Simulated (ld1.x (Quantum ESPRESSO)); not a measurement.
# As: generating and testing an ultrasoft potential

Do these settings give a usable potential? It is generated, then checked for transferability, scattering, ghosts and hardness.

The numbers are computed with ld1.x (Quantum ESPRESSO) 7.5 (PBE, scalar-relativistic, spin-unpolarised reference atom).

**1. Starting point**

Typed settings, in words:

```json
{"element": "arsenic (As, Z = 33)", "type": "ultrasoft", "frozen core": "[Ne]", "valence charge": "23", "reference configuration": "3s2 3p6 3d10 4s2 4p3", "partial waves": "3s (bound): rcut 0.80, rcutus 0.90 bohr; 4s (bound): rcut 0.80, rcutus 0.90 bohr; 3p (bound): rcut 0.90, rcutus 1.20 bohr; 4p (bound): rcut 0.90, rcutus 1.20 bohr; 3d (bound): rcut 1.00, rcutus 1.20 bohr; 3d channel at 1.8 Ry: rcut 1.00, rcutus 1.20 bohr", "local potential": "all-electron potential smoothed inside 0.80 bohr (lloc = -1)", "core correction": "a·sin(br)/r model core inside 0.70 bohr", "augmentation charge": "PSQ, inside the norm-conserving radii"}
```

An earlier all-electron run gives the scale for the radii.

All-electron outer shells of the reference configuration (PBE, scalar-relativistic, ld1.x):

```json
{"shell": "2s", "level (eV)": "-1486.76", "outermost node (bohr)": "0.06", "outermost maximum (bohr)": "0.17"}
{"shell": "2p", "level (eV)": "-1303.65", "outermost node (bohr)": "–", "outermost maximum (bohr)": "0.14"}
{"shell": "3s", "level (eV)": "-190.31", "outermost node (bohr)": "0.25", "outermost maximum (bohr)": "0.52"}
{"shell": "3p", "level (eV)": "-133.68", "outermost node (bohr)": "0.22", "outermost maximum (bohr)": "0.52"}
{"shell": "3d", "level (eV)": "-40.65", "outermost node (bohr)": "–", "outermost maximum (bohr)": "0.47"}
{"shell": "4s", "level (eV)": "-14.49", "outermost node (bohr)": "0.73", "outermost maximum (bohr)": "1.61"}
{"shell": "4p", "level (eV)": "-5.19", "outermost node (bohr)": "0.78", "outermost maximum (bohr)": "2.00"}
```

**2. Generating the potential**

As.in reads:

```
 &input
   title='As', zed=33., rel=1, dft='PBE', iswitch=3,
   config='[Ar] 3d10 4s2 4p3',
   nld=3, rlderiv=1.30, eminld=-16.0, emaxld=5.0, deld=0.04
 /
 &inputp
   pseudotype=3, tm=.true., lloc=-1, rcloc=0.80,
   nlcc=.true., rcore=0.70,
   which_augfun='PSQ', rmatch_augfun_nc=.true.,
   file_pseudopw='As.UPF', file_wfcaegen='ae.wfc', file_wfcncgen='nc.wfc', file_beta='beta', file_chi='chi', file_wfcusgen='us.wfc'
 /
6
3S  1  0   2.00   0.00  0.80  0.90  0.0
4S  2  0   2.00   0.00  0.80  0.90  0.0
3P  2  1   6.00   0.00  0.90  1.20  0.0
4P  3  1   3.00   0.00  0.90  1.20  0.0
3D  3  2  10.00   0.00  1.00  1.20  0.0
3D  3  2   0.00   1.80  1.00  1.20  0.0
 &test
   configts(1)='3s2 3p6 3d10 4s2 4p3'
 /
```

On the command line:

```bash
$ ld1.x < As.in > As.out
```

The output, As.out (without the banner and most projector matrices):

```text
     Program LD1 v.7.5
     --------------------------- All-electron run ----------------------------

     As
     scalar relativistic calculation

     atomic number is 33.00
     dft =PBE   lsd =0 sic =0 latt =0  beta=0.20 tr2=1.0E-14
     Exchange-correlation= PBE
                           (   1   4   3   4   0   0   0)
     mesh =1209 r(mesh) =  99.83237 a.u. xmin = -7.00 dx = 0.01250
     1 Ry =  13.60569312 eV, c = 137.03599908

     n l     nl                  e(Ry)          e(Ha)          e(eV)
     1 0     1S 1( 2.00)      -861.3695      -430.6848    -11719.5295
     2 0     2S 1( 2.00)      -109.2749       -54.6374     -1486.7602
     2 1     2P 1( 6.00)       -95.8167       -47.9084     -1303.6530
     3 0     3S 1( 2.00)       -13.9872        -6.9936      -190.3057
     3 1     3P 1( 6.00)        -9.8251        -4.9126      -133.6776
     3 2     3D 1(10.00)        -2.9874        -1.4937       -40.6457
     4 0     4S 1( 2.00)        -1.0653        -0.5326       -14.4939
     4 1     4P 1( 3.00)        -0.3818        -0.1909        -5.1949

     final scf error:  5.2E-15 reached in  40 iterations

     Etot =   -4521.616832 Ry,   -2260.808416 Ha,  -61519.731037 eV

     Ekin =    4608.673546 Ry,    2304.336773 Ha,   62704.197967 eV
     Encl =  -10898.739009 Ry,   -5449.369505 Ha, -148284.898385 eV
     Eh   =    1935.664236 Ry,     967.832118 Ha,   26336.053587 eV
     Exc  =    -167.215605 Ry,     -83.607802 Ha,   -2275.084206 eV

     normalization and overlap integrals

     s(1S/1S) =  1.000000  <r> =   0.0455  <r2> =    0.0028  r(max) =   0.0296
     s(2S/2S) =  1.000000  <r> =   0.2028  <r2> =    0.0485  r(max) =   0.1701
     s(2P/2P) =  1.000000  <r> =   0.1772  <r2> =    0.0385  r(max) =   0.1358
     s(3S/3S) =  1.000000  <r> =   0.5983  <r2> =    0.4125  r(max) =   0.5239
     s(3P/3P) =  1.000000  <r> =   0.6172  <r2> =    0.4477  r(max) =   0.5239
     s(3D/3D) =  1.000000  <r> =   0.6783  <r2> =    0.5823  r(max) =   0.4740
     s(4S/4S) =  1.000000  <r> =   1.9394  <r2> =    4.3371  r(max) =   1.6136
     s(4P/4P) =  1.000000  <r> =   2.5548  <r2> =    7.7624  r(max) =   1.9957

     ------------------------ End of All-electron run ------------------------

     --------------------- Generating US pseudopotential ---------------------

      Generating local potential from pseudized AE potential:
      Matching radius rcloc =   0.8000

      Local pseudo, rcloc= 0.801 Estimated cut-off energy=    38.21 Ry

      Computing core charge for nlcc:

       r > 0.71 : true rho core
       r < 0.71 : rho core = a sin(br)/r    a=   0.07  b=   4.13

      Integrated core pseudo-charge :   0.01
      Wfc-us  3S rcutus= 0.908  Estimated cut-off energy=    64.44 Ry
      Wfc-us  4S rcutus= 0.908  Estimated cut-off energy=   128.69 Ry
      Wfc-us  3P rcutus= 1.195  Estimated cut-off energy=    60.75 Ry
      Wfc-us  4P rcutus= 1.195  Estimated cut-off energy=   115.48 Ry
      Wfc-us  3D rcutus= 1.195  Estimated cut-off energy=    83.25 Ry
      Wfc-us  3D rcutus= 1.195  Estimated cut-off energy=   150.96 Ry

     Q pseudized with Bessel functions
     Expected ecutrho=     584.4186 due to l1=  0   l2=  2

     ------------------- End of pseudopotential generation -------------------

     [... the all-electron block is printed once more ...]


     Computing logarithmic derivative in   1.29662
     Computing logarithmic derivative in   1.29662
     Computing the partial wave expansion
     R is outside the sphere for l=    0 j= 0.00
     R is outside the sphere for l=    0 j= 0.00
     R is outside the sphere for l=    1 j= 0.00
     R is outside the sphere for l=    1 j= 0.00
     R is outside the sphere for l=    2 j= 0.00
     R is outside the sphere for l=    2 j= 0.00

     ---------------------- Testing the pseudopotential ----------------------

     As
     scalar relativistic calculation

     atomic number is 33.00   valence charge is 23.00
     dft =PBE   lsd =0 sic =0 latt =0  beta=0.20 tr2=1.0E-14
     mesh =1209 r(mesh) =  99.83237 xmin = -7.00 dx = 0.01250

     n l     nl             e AE (Ry)        e PS (Ry)    De AE-PS (Ry)
     1 0     3S   1( 2.00)      -13.98721      -13.98694       -0.00028
     2 1     3P   1( 6.00)       -9.82512       -9.82490       -0.00022
     3 2     3D   1(10.00)       -2.98741       -2.98725       -0.00015
     2 0     4S   1( 2.00)       -1.06528       -1.06523       -0.00005
     3 1     4P   1( 3.00)       -0.38182       -0.38177       -0.00005

     eps = 4.6E-15  iter = 11

     Etot =   -4521.616832 Ry,   -2260.808416 Ha,  -61519.731037 eV
     Etotps =  -663.932936 Ry,    -331.966468 Ha,   -9033.267775 eV

     Ekin =     144.424553 Ry,      72.212276 Ha,    1964.996148 eV
     Encl =   -1510.405274 Ry,    -755.202637 Ha,  -20550.110644 eV
     Ehrt =     560.063021 Ry,     280.031510 Ha,    7620.045587 eV
     Ecxc =     -52.984418 Ry,     -26.492209 Ha,    -720.889736 eV
     (Ecc =      -0.006231 Ry,      -0.003115 Ha,      -0.084776 eV)
     Epseu=     194.969183 Ry,      97.484591 Ha,    2652.690870 eV

     ---------------------- End of pseudopotential test ----------------------
```

It took 2.1 s on 1 thread, shared host. This counts the later configuration tests of the new file too.

All-electron and pseudo partial waves u(r) = r·R(r), from the program's wave files:

```csv
r (bohr),3d AE,3d PS,4p AE,4p PS
0.060,0.0605,0.0014,-0.1260,0.0343
0.120,0.2737,0.0112,-0.1645,0.1316
0.180,0.5487,0.0364,-0.0774,0.2759
0.240,0.8013,0.0817,0.0517,0.4435
0.300,0.9939,0.1484,0.1661,0.6074
0.360,1.1197,0.2348,0.2426,0.7417
0.420,1.1855,0.3356,0.2774,0.8257
0.480,1.2033,0.4435,0.2761,0.8476
0.540,1.1860,0.5494,0.2467,0.8049
0.600,1.1449,0.6445,0.1979,0.7053
0.660,1.0887,0.7209,0.1366,0.5632
0.720,1.0237,0.7731,0.0683,0.3977
0.780,0.9546,0.7985,-0.0029,0.2279
0.840,0.8844,0.7976,-0.0741,0.0698
0.900,0.8152,0.7739,-0.1432,-0.0659
0.960,0.7485,0.7329,-0.2089,-0.1751
1.020,0.6851,0.6811,-0.2703,-0.2596
1.080,0.6254,0.6251,-0.3270,-0.3252
1.140,0.5698,0.5699,-0.3787,-0.3787
1.200,0.5183,0.5183,-0.4254,-0.4254
1.260,0.4708,0.4708,-0.4672,-0.4672
1.320,0.4272,0.4272,-0.5042,-0.5042
1.380,0.3873,0.3873,-0.5367,-0.5367
1.440,0.3509,0.3509,-0.5649,-0.5649
1.500,0.3177,0.3177,-0.5892,-0.5892
1.560,0.2875,0.2875,-0.6096,-0.6096
```

**3. Transferability test**

As.test.in reads:

```
 &input
   title='As', zed=33., rel=1, dft='PBE', iswitch=2,
   config='[Ar] 3d10 4s2 4p3'
 /
 &test
   file_pseudo='As.UPF', nconf=8,
   configts(1)='3s2 3p6 3d10 4s2 4p3',
   configts(2)='3s2 3p6 3d10 4s2 4p2',
   configts(3)='3s2 3p6 3d10 4s2 4p1',
   configts(4)='3s2 3p6 3d10 4s2 4p0',
   configts(5)='3s1 3p6 3d10 4s2 4p3',
   configts(6)='3s2 3p6 3d10 4s2 4p3.3',
   configts(7)='3s2 3p6 3d10 4s1 4p4',
   configts(8)='3s2 3p6 3d10 4s0 4p5'
 /
```

On the command line:

```bash
$ ld1.x < As.test.in > As.test.out
```

As.test.out, the pseudopotential blocks:

```text
     ---------------------- Testing the pseudopotential ----------------------

     As
     scalar relativistic calculation

     atomic number is 33.00   valence charge is 23.00
     dft =PBE   lsd =0 sic =0 latt =0  beta=0.20 tr2=1.0E-14
     mesh =1209 r(mesh) =  99.83237 xmin = -7.00 dx = 0.01250

     n l     nl             e AE (Ry)        e PS (Ry)    De AE-PS (Ry)
     1 0     3S   1( 2.00)      -13.98721      -13.98694       -0.00028
     2 1     3P   1( 6.00)       -9.82512       -9.82490       -0.00022
     3 2     3D   1(10.00)       -2.98741       -2.98725       -0.00015
     2 0     4S   1( 2.00)       -1.06528       -1.06523       -0.00005
     3 1     4P   1( 3.00)       -0.38182       -0.38177       -0.00005

     eps = 4.5E-15  iter = 11

     Etot =   -4521.616832 Ry,   -2260.808416 Ha,  -61519.731037 eV
     Etotps =  -663.932936 Ry,    -331.966468 Ha,   -9033.267775 eV

     Ekin =     144.424553 Ry,      72.212276 Ha,    1964.996147 eV
     Encl =   -1510.405274 Ry,    -755.202637 Ha,  -20550.110644 eV
     Ehrt =     560.063021 Ry,     280.031510 Ha,    7620.045587 eV
     Ecxc =     -52.984418 Ry,     -26.492209 Ha,    -720.889736 eV
     (Ecc =      -0.006231 Ry,      -0.003115 Ha,      -0.084776 eV)
     Epseu=     194.969183 Ry,      97.484591 Ha,    2652.690870 eV

     ---------------------- End of pseudopotential test ----------------------

     ---------------------- Testing the pseudopotential ----------------------

     As
     [...]
     n l     nl             e AE (Ry)        e PS (Ry)    De AE-PS (Ry)
     1 0     3S   1( 2.00)      -14.70548      -14.69784       -0.00764  !
     2 1     3P   1( 6.00)      -10.54334      -10.53500       -0.00834  !
     3 2     3D   1(10.00)       -3.70427       -3.69538       -0.00888  !
     2 0     4S   1( 2.00)       -1.71657       -1.71560       -0.00097
     3 1     4P   1( 2.00)       -0.98044       -0.98141        0.00098

     eps = 2.4E-16  iter = 12

     Etot =   -4520.944389 Ry,   -2260.472195 Ha,  -61510.581986 eV
     Etotps =  -663.260140 Ry,    -331.630070 Ha,   -9024.113925 eV
     dEtot_ae =       0.672443 Ry
     dEtot_ps =       0.672796 Ry,   Delta E=      -0.000353 Ry

     [...]
     ---------------------- End of pseudopotential test ----------------------

     ---------------------- Testing the pseudopotential ----------------------

     As
     [...]
     n l     nl             e AE (Ry)        e PS (Ry)    De AE-PS (Ry)
     1 0     3S   1( 2.00)      -15.55695      -15.54219       -0.01476  !
     2 1     3P   1( 6.00)      -11.39456      -11.37738       -0.01718  !
     3 2     3D   1(10.00)       -4.55237       -4.53321       -0.01917  !
     2 0     4S   1( 2.00)       -2.45831       -2.45848        0.00018
     3 1     4P   1( 1.00)       -1.66610       -1.67285        0.00675  !

     eps = 8.8E-15  iter = 10

     Etot =   -4519.627442 Ry,   -2259.813721 Ha,  -61492.664003 eV
     Etotps =  -661.939768 Ry,    -330.969884 Ha,   -9006.149344 eV
     dEtot_ae =       1.989390 Ry
     dEtot_ps =       1.993168 Ry,   Delta E=      -0.003778 Ry

     [...]
     ---------------------- End of pseudopotential test ----------------------

     ---------------------- Testing the pseudopotential ----------------------

     As
     [...]
     n l     nl             e AE (Ry)        e PS (Ry)    De AE-PS (Ry)
     1 0     3S   1( 2.00)      -16.51665      -16.50263       -0.01402  !
     2 1     3P   1( 6.00)      -12.35369      -12.33392       -0.01977  !
     3 2     3D   1(10.00)       -5.50623       -5.48173       -0.02450  !
     2 0     4S   1( 2.00)       -3.26556       -3.27378        0.00821  !
     3 1     4P   1( 0.00)       -2.41608       -2.44067        0.02459  !

     eps = 9.7E-15  iter = 14

     Etot =   -4517.591313 Ry,   -2258.795657 Ha,  -61464.961066 eV
     Etotps =  -659.889157 Ry,    -329.944578 Ha,   -8978.249365 eV
     dEtot_ae =       4.025519 Ry
     dEtot_ps =       4.043779 Ry,   Delta E=      -0.018260 Ry

     [...]
     ---------------------- End of pseudopotential test ----------------------

     ---------------------- Testing the pseudopotential ----------------------

     As
     [...]
     n l     nl             e AE (Ry)        e PS (Ry)    De AE-PS (Ry)
     1 0     3S   1( 1.00)      -15.64535      -15.66742        0.02207  !
     2 1     3P   1( 6.00)      -11.46602      -11.48216        0.01614  !
     3 2     3D   1(10.00)       -4.57823       -4.60706        0.02883  !
     2 0     4S   1( 2.00)       -1.92780       -1.92174       -0.00606  !
     3 1     4P   1( 3.00)       -1.12070       -1.10929       -0.01142  !

     eps = 8.3E-15  iter = 18

     Etot =   -4506.823705 Ry,   -2253.411853 Ha,  -61318.460290 eV
     Etotps =  -649.128085 Ry,    -324.564042 Ha,   -8831.837520 eV
     dEtot_ae =      14.793127 Ry
     dEtot_ps =      14.804851 Ry,   Delta E=      -0.011724 Ry

     [...]
     ---------------------- End of pseudopotential test ----------------------

     ---------------------- Testing the pseudopotential ----------------------

     As
     [...]
     n l     nl             e AE (Ry)        e PS (Ry)    De AE-PS (Ry)
     1 0     3S   1( 2.00)      -13.80452      -13.80581        0.00129
     2 1     3P   1( 6.00)       -9.64243       -9.64386        0.00143
     3 2     3D   1(10.00)       -2.80484       -2.80641        0.00157
     2 0     4S   1( 2.00)       -0.89417       -0.89440        0.00023
     3 1     4P   1( 3.30)       -0.22500       -0.22496       -0.00003

     eps = 1.4E-15  iter =  9

     Etot =   -4521.707525 Ry,   -2260.853762 Ha,  -61520.964971 eV
     Etotps =  -664.023627 Ry,    -332.011814 Ha,   -9034.501696 eV
     dEtot_ae =      -0.090693 Ry
     dEtot_ps =      -0.090692 Ry,   Delta E=      -0.000001 Ry

     [...]
     ---------------------- End of pseudopotential test ----------------------

     ---------------------- Testing the pseudopotential ----------------------

     As
     [...]
     n l     nl             e AE (Ry)        e PS (Ry)    De AE-PS (Ry)
     1 0     3S   1( 2.00)      -14.11229      -14.11853        0.00625  !
     2 1     3P   1( 6.00)       -9.94968       -9.95708        0.00740  !
     3 2     3D   1(10.00)       -3.10880       -3.11798        0.00918  !
     2 0     4S   1( 1.00)       -1.12970       -1.13072        0.00101
     3 1     4P   1( 4.00)       -0.42908       -0.42805       -0.00103

     eps = 9.1E-15  iter = 12

     Etot =   -4520.924689 Ry,   -2260.462344 Ha,  -61510.313946 eV
     Etotps =  -663.239738 Ry,    -331.619869 Ha,   -9023.836349 eV
     dEtot_ae =       0.692143 Ry
     dEtot_ps =       0.693197 Ry,   Delta E=      -0.001054 Ry

     [...]
     ---------------------- End of pseudopotential test ----------------------

     ---------------------- Testing the pseudopotential ----------------------

     As
     [...]
     n l     nl             e AE (Ry)        e PS (Ry)    De AE-PS (Ry)
     1 0     3S   1( 2.00)      -14.23089      -14.24398        0.01308  !
     2 1     3P   1( 6.00)      -10.06773      -10.08308        0.01535  !
     3 2     3D   1(10.00)       -3.22368       -3.24285        0.01917  !
     2 0     4S   1( 0.00)       -1.18898       -1.19148        0.00250
     3 1     4P   1( 5.00)       -0.47285       -0.47101       -0.00184

     eps = 6.1E-15  iter = 17

     Etot =   -4520.216237 Ry,   -2260.108119 Ha,  -61500.674977 eV
     Etotps =  -662.528068 Ry,    -331.264034 Ha,   -9014.153579 eV
     dEtot_ae =       1.400595 Ry
     dEtot_ps =       1.404868 Ry,   Delta E=      -0.004273 Ry

     [...]
     ---------------------- End of pseudopotential test ----------------------
```

Excitation and ionisation energies from 3s2 3p6 3d10 4s2 4p3, with the error of the potential.

```tsv
valence configuration	charge	ΔE all-electron (eV)	error AE − PS (meV)
3s2 3p6 3d10 4s2 4p2	+1	9.149	-4.8
3s2 3p6 3d10 4s2 4p1	+2	27.067	-51
3s2 3p6 3d10 4s2 4p0	+3	54.770	-248
3s1 3p6 3d10 4s2 4p3	+1	201.271	-160
3s2 3p6 3d10 4s2 4p3.3	-0.3	-1.234	0.0
3s2 3p6 3d10 4s1 4p4	0	9.417	-14
3s2 3p6 3d10 4s0 4p5	0	19.056	-58
```

**4. Logarithmic derivatives**

Taken from the files of the generation run. The phase is arctan(r·u′/u) with u = r·R, unwrapped, with energies in Ry. A pole is an energy at which the radial function vanishes at the test radius. The pseudo phase is shifted by a multiple of π to meet the all-electron one at the reference energy. Levels narrower than the energy grid can be missing from the poles. Left out: p, where the overlap operator is not positive , so their phases aren't trusted. The last column is the largest difference on the grid between −1 and +1 Ry.

```tsv
channel	radius (bohr)	reference (Ry)	poles AE	poles PS	window around the reference with phases within 0.05 rad (Ry)	largest difference near zero (rad)
s	1.30	-1.07	-13.63	-13.63	the whole range	0.000
d	1.30	-2.99	-2.13	-2.14	below 4.6	0.002
```

Phases (rad) along the scan:

```csv
E (Ry),d AE,d PS,s AE,s PS
-16.00,1.373,1.367,1.275,1.276
-15.04,1.367,1.360,1.153,1.153
-14.08,1.359,1.352,-1.186,-1.185
-13.12,1.351,1.343,-1.671,-1.671
-12.16,1.341,1.333,-1.739,-1.739
-11.20,1.329,1.322,-1.773,-1.773
-10.24,1.316,1.308,-1.798,-1.798
-9.28,1.299,1.291,-1.821,-1.821
-8.32,1.278,1.270,-1.845,-1.844
-7.36,1.250,1.241,-1.870,-1.870
-6.40,1.208,1.198,-1.900,-1.900
-5.44,1.133,1.124,-1.936,-1.936
-4.48,0.951,0.940,-1.982,-1.982
-3.52,-0.071,-0.081,-2.042,-2.042
-2.56,-1.431,-1.432,-2.125,-2.125
-1.60,-1.665,-1.667,-2.248,-2.248
-0.64,-1.763,-1.765,-2.440,-2.440
0.32,-1.832,-1.833,-2.753,-2.753
1.28,-1.897,-1.897,-3.211,-3.211
2.24,-1.971,-1.971,-3.686,-3.685
3.20,-2.066,-2.071,-4.024,-4.022
4.16,-2.205,-2.230,-4.232,-4.231
```

**5. Plane-wave convergence, by spherical Bessel functions**

A separate test, outside the generator: the pseudo-atom's Hamiltonian at the reference potential is diagonalised in spherical Bessel functions j_l(qr) that vanish at 20 bohr, with q² up to the cutoff.

No cutoffs are read. The overlap operator is not positive in p (lowest eigenvalue -1.934), so the test is not defined there. The ghost test is not conclusive.

**6. What came out**

| quantity | value |
| --- | --- |
| cutoffs | not determined |
| bound ghosts | not determined |
| largest test error (AE − PS) | -248 meV, for 3s2 3p6 3d10 4s2 4p0 |
| largest phase difference near zero energy, channels read | 0.002 rad |
| lowest eigenvalue of the overlap (Bessel basis) | -1.934 (p) |
| density cutoff estimated by the generator | 584 Ry |

The overlap operator is not positive definite in p, so a plane-wave run would break down once the basis is large enough. The worst unpolarised test, 3s2 3p6 3d10 4s2 4p0, is off by 248 meV on 54.8 eV; by total energies transferability rates as poor. That test lies far up in energy; among those under 40 eV, nearer to bonding, the largest error is 58 meV. No cutoffs are read. Ghosts could not be judged. Near zero energy the phases of the channels with partial waves that could be evaluated agree within 0.002 rad. All of this concerns the isolated atom, not yet a solid.
